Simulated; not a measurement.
# Si2BN: the cost of one run

Program: an electronic-structure code. Level of theory: DFT PBE, scalar-relativistic, plane waves, PAW. These are calculated values, not measurements.

## (1) The structure to begin with

The structure is tetragonal, space group P4/mmm (No. 123). Conventional cell: a = 2.584 Å, b = 2.584 Å, c = 5.611 Å, α = 90.00°, β = 90.00°, γ = 90.00°. Around Si (site symmetry 4mm) lie 4 N at 2.24 Å and 4 B at 2.37 Å. Around B (site symmetry 4/mmm) lie 8 Si at 2.37 Å and 4 B at 2.58 Å. Around N (site symmetry 4/mmm) lie 8 Si at 2.24 Å.

Structure file:

```cif
data_structure
_symmetry_space_group_name_H-M 'P 1'
_symmetry_Int_Tables_number 1
_cell_length_a 2.5835
_cell_length_b 2.5835
_cell_length_c 5.6113
_cell_angle_alpha 90.000
_cell_angle_beta 90.000
_cell_angle_gamma 90.000
_cell_volume 37.45
loop_
_atom_site_label
_atom_site_type_symbol
_atom_site_fract_x
_atom_site_fract_y
_atom_site_fract_z
_atom_site_occupancy
Si1 Si 0.00000 0.00000 0.76805 1
Si2 Si 0.00000 0.00000 0.23195 1
B1 B 0.50000 0.50000 0.50000 1
N1 N 0.50000 0.50000 0.00000 1
```

The cell was relaxed beforehand at this level, from a database cell with other species swapped in; it needn't be the stable form of this composition. At a tolerance of 0.05 Å it has space group P4/mmm (No. 123); it has 9.36 Å³/atom, an uncorrected energy of +1.18 eV/atom over the elements.

## (2) Static run: bands, density of states and charges

input.yaml

```yaml
crystal:
  lattice:
    - [2.5835303613, 0.0, 0.0]
    - [0.0, 2.5835303613, 0.0]
    - [0.0, 0.0, 5.6112560321]
  atoms:
    - { symbol: Si, position: [0.0, 0.0, 0.7680546416] }
    - { symbol: Si, position: [0.0, 0.0, 0.2319453584] }
    - { symbol: B, position: [0.5, 0.5, 0.5] }
    - { symbol: "N", position: [0.5, 0.5, 0.0] }
basis:
  ecutwfc: 420
kpoints:
  mp_grid: { grid: [18, 18, 8] }
  band_path:
    path:
      - [[0.0, 0.0, 0.0], [0.0, 0.5, 0.0], [0.5, 0.5, 0.0], [0.0, 0.0, 0.0], [0.0, 0.0, 0.5], [0.0, 0.5, 0.5], [0.5, 0.5, 0.5], [0.0, 0.0, 0.5]]
      - [[0.0, 0.5, 0.0], [0.0, 0.5, 0.5]]
      - [[0.5, 0.5, 0.0], [0.5, 0.5, 0.5]]
    npoints: 14
hamiltonian:
  xc: pbe
scf:
  occupations: { method: gaussian, width: 0.1 }
  n_extra_bands: 10
output:
  forces: true
  stress: true
  eigenvalues: true
  populations: true
  dos: { projected: true, de: 0.02, nscf_kmesh: { grid: [22, 22, 10] } }
  bader: true
  write_density: true
  write_potential: true
  elf: true
  volumetric_format: npy
```

Command:

```bash
> dft run input.yaml --threads 1 --pin off --max-ram 2560MiB --backend cpu --events-out ev --progress --plain --runs-dir out
```

What time and memory should one allow on 1 thread of Intel Xeon at 2.50GHz (Skylake/Cascade Lake), shared host?

About 1.7 min, with a peak of 0.48 GiB.
